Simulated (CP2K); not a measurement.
**GFN2-xTB run of SnH2F (SMILES [F][SnH2])**

Aim: the vertical ionisation energy of SnH2F at GFN2-xTB, from 2 runs. The job is set up through an ASE script.

The results are computed with CP2K 2026.2.

4 further runs of the same task are left out: 4 set aside as unsound or not needed.

## Step 1: The molecule

SnH2F: 4 atoms, total charge 0, spin state doublet. SMILES: `[F][SnH2]`. Geometry: relaxed at PBE0-D4/def2-TZVP.

Bond lengths: F1–Sn2 1.932 Å, Sn2–H3 1.726 Å, Sn2–H4 1.726 Å. Angles: F1–Sn2–H3 103.3°, F1–Sn2–H4 103.3°, H3–Sn2–H4 113.3°.

## Step 2: Energy and forces at GFN2-xTB

File calc.py:

```python
import numpy as np
from ase import Atoms
from ase.calculators.cp2k import CP2K

atoms = Atoms(['F', 'Sn', 'H', 'H'],
              positions=[(-1.552600, -0.190000, 0.640700),
                         (0.028300, -0.242200, -0.468300),
                         (1.184100, -1.054400, 0.524100),
                         (0.395700, 1.426200, -0.716700)])
atoms.set_cell([10.7, 10.5, 9.4])
atoms.center()
template = """
&FORCE_EVAL
  METHOD QS
  &DFT
    CHARGE 0
    MULTIPLICITY 2
    UKS T
    &QS
      METHOD XTB
      EPS_DEFAULT 1.0E-10
      &XTB
        GFN_TYPE TBLITE
        &TBLITE
          METHOD GFN2
        &END TBLITE
        CHECK_ATOMIC_CHARGES F
      &END XTB
    &END QS
    ! isolated system
    &POISSON
      PERIODIC NONE
      POISSON_SOLVER ANALYTIC
    &END POISSON
    ! SCF settings
    &SCF
      SCF_GUESS ATOMIC
      EPS_SCF 1.0E-07
      MAX_SCF 150
      ADDED_MOS 4
      &DIAGONALIZATION
        ALGORITHM STANDARD
      &END DIAGONALIZATION
      &MIXING
        METHOD DIRECT_P_MIXING
        ALPHA 0.4
      &END MIXING
      &SMEAR ON
        METHOD FERMI_DIRAC
        ELECTRONIC_TEMPERATURE [K] 300
      &END SMEAR
    &END SCF
    ! extra output
    &PRINT
      &MOMENTS
        PERIODIC F
        REFERENCE COM
        MAX_MOMENT 1
      &END MOMENTS
      &MO ON
        ENERGIES T
        OCCUPATION_NUMBERS T
        NDIGITS 6
        &EACH
          QS_SCF 0
        &END EACH
        ADD_LAST NUMERIC
      &END MO
      &HIRSHFELD OFF
      &END HIRSHFELD
    &END PRINT
  &END DFT
  ! structure
  &SUBSYS
  &END SUBSYS
&END FORCE_EVAL
"""
cp2k = CP2K(command="cp2k.psmp -s", label="calc", inp=template, basis_set=None, basis_set_file=None, potential_file=None, pseudo_potential=None, xc=None, cutoff=None, max_scf=None, charge=None, uks=False,
            force_eval_method=None, print_level="LOW", poisson_solver=None, stress_tensor=False)
atoms.calc = cp2k
e = atoms.get_potential_energy()
f = atoms.get_forces()
print(f"energy = {e:.6f} eV")
print("forces (eV/angstrom):")
for s, v in zip(atoms.get_chemical_symbols(), f):
    print(f"{s:2s} {v[0]:10.5f} {v[1]:10.5f} {v[2]:10.5f}")
```

On the command line:

```console
$ OMP_NUM_THREADS=1 python calc.py
```

Standard output:

```text
energy = -213.394511 eV
forces (eV/angstrom):
F    -0.72703    0.15889    0.77954
Sn   -0.12506   -0.91817   -1.75519
H     0.65530   -0.34202    0.84868
H     0.19679    1.10130    0.12696
```

calc.out, shortened:

```text
CP2K| version string:                                       CP2K version 2026.2
[...]
 GLOBAL| Method name                                                        CP2K
[...]
 GLOBAL| Run type                                                   ENERGY_FORCE
[...]
 *** WARNING in qs_kind_types.F:2330 :: Information provided in the input ***
 *** file regarding BASIS for KIND <F> will be ignored!                   ***
 *** WARNING in qs_kind_types.F:2330 :: Information provided in the input ***
 *** file regarding BASIS for KIND <Sn> will be ignored!                  ***
 *** WARNING in qs_kind_types.F:2330 :: Information provided in the input ***
 *** file regarding BASIS for KIND <H> will be ignored!                   ***
[...]
  *** SCF run converged in    24 steps ***
[...]
 ENERGY| Total FORCE_EVAL ( QS ) energy [hartree]             -7.842104319467544
[...]
```

It took 1.3 s on 1 thread of Arm Neoverse N1, shared host; peak memory 0.14 GiB.

## Step 3: The singlet cation

File cp2k_ase.py:

```python
import numpy as np
from ase import Atoms
from ase.calculators.cp2k import CP2K

atoms = Atoms(['F', 'Sn', 'H', 'H'],
              positions=[(-1.552600, -0.190000, 0.640700),
                         (0.028300, -0.242200, -0.468300),
                         (1.184100, -1.054400, 0.524100),
                         (0.395700, 1.426200, -0.716700)])
atoms.set_cell([10.7, 10.5, 9.4])
atoms.center()
cp2k_input = """
&FORCE_EVAL
    METHOD QUICKSTEP
    &DFT
        CHARGE 1
        MULTIPLICITY 1
        &QS
            METHOD XTB
            EPS_DEFAULT 1.0E-10
            &XTB
                GFN_TYPE TBLITE
                &TBLITE
                    METHOD GFN2
                &END TBLITE
                CHECK_ATOMIC_CHARGES F
            &END XTB
        &END QS
        # isolated system
        &POISSON
            PERIODIC NONE
            POISSON_SOLVER ANALYTIC
        &END POISSON
        &SCF
            SCF_GUESS ATOMIC
            EPS_SCF 1.0E-07
            MAX_SCF 150
            ADDED_MOS 8
            &DIAGONALIZATION
                ALGORITHM STANDARD
            &END DIAGONALIZATION
            &MIXING
                METHOD DIRECT_P_MIXING
                ALPHA 0.4
            &END MIXING
            &SMEAR ON
                METHOD FERMI_DIRAC
                ELECTRONIC_TEMPERATURE [K] 300
            &END SMEAR
        &END SCF
        # extra output
        &PRINT
            &MOMENTS
                PERIODIC F
                REFERENCE COM
                MAX_MOMENT 1
            &END MOMENTS
            &MO ON
                ENERGIES T
                OCCUPATION_NUMBERS T
                NDIGITS 6
                &EACH
                    QS_SCF 0
                &END EACH
                ADD_LAST NUMERIC
            &END MO
            &HIRSHFELD OFF
            &END HIRSHFELD
        &END PRINT
    &END DFT
    # atoms, cell and kinds
    &SUBSYS
    &END SUBSYS
&END FORCE_EVAL
"""
calculator = CP2K(command="cp2k.psmp -s", label="calc", inp=cp2k_input, basis_set=None, basis_set_file=None, potential_file=None, pseudo_potential=None, xc=None, cutoff=None, max_scf=None, charge=None, uks=False,
            force_eval_method=None, print_level="LOW", poisson_solver=None, stress_tensor=False)
atoms.calc = calculator
print("E / eV:", round(atoms.get_potential_energy(), 6))
forces = atoms.get_forces()
print(np.array2string(forces, precision=5, suppress_small=True))
print("largest force / (eV/A): %.4f" % np.linalg.norm(forces, axis=1).max())
```

On the command line:

```console
$ OMP_NUM_THREADS=1 python cp2k_ase.py
```

Standard output:

```text
E / eV: -199.550023
[[-0.15221 -0.16101 -0.22525]
 [-0.08304  0.37312  0.79961]
 [ 0.30485 -0.6954   0.00754]
 [-0.06959  0.48329 -0.5819 ]]
largest force / (eV/A): 0.8863
```

calc.out, shortened:

```text
CP2K| version string:                                       CP2K version 2026.2
[...]
 GLOBAL| Method name                                                        CP2K
[...]
 GLOBAL| Run type                                                   ENERGY_FORCE
[...]
 *** WARNING in qs_kind_types.F:2330 :: Information provided in the input ***
 *** file regarding BASIS for KIND <F> will be ignored!                   ***
 *** WARNING in qs_kind_types.F:2330 :: Information provided in the input ***
 *** file regarding BASIS for KIND <Sn> will be ignored!                  ***
 *** WARNING in qs_kind_types.F:2330 :: Information provided in the input ***
 *** file regarding BASIS for KIND <H> will be ignored!                   ***
[...]
  *** SCF run converged in    55 steps ***
[...]
 ENERGY| Total FORCE_EVAL ( QS ) energy [hartree]             -7.333328738603515
[...]
```

It took 1.3 s on 1 thread of Arm Neoverse N1, shared host; peak memory 0.14 GiB.

## Step 4: Results

At GFN2-xTB:

| quantity | value |
| --- | --- |
| doublet SnH2F: total energy | -7.84210 Eh |
| doublet SnH2F: dipole moment (from atomic charges alone) | 2.81 D |
| doublet SnH2F: HOMO energy (highest over α and β) | -10.46 eV |
| doublet SnH2F: LUMO energy (lowest over α and β) | -9.89 eV |
| singlet cation: total energy | -7.33333 Eh |
| singlet cation: HOMO energy | -19.45 eV |
| singlet cation: LUMO energy | -17.26 eV |
| singlet cation: HOMO–LUMO gap | 2.20 eV |
| vertical ionisation energy (to the singlet cation) | 13.844 eV |

**Reading.** The vertical ionisation energy comes to 13.84 eV (319 kcal/mol). Only the singlet of the ionised species was computed; a triplet could lie lower. xTB total energies overstate such differences by several eV unless an empirical shift is taken off; none is applied here. The dipole (doublet SnH2F) comes from point charges on the atoms alone, without atomic dipoles, so it is partial.
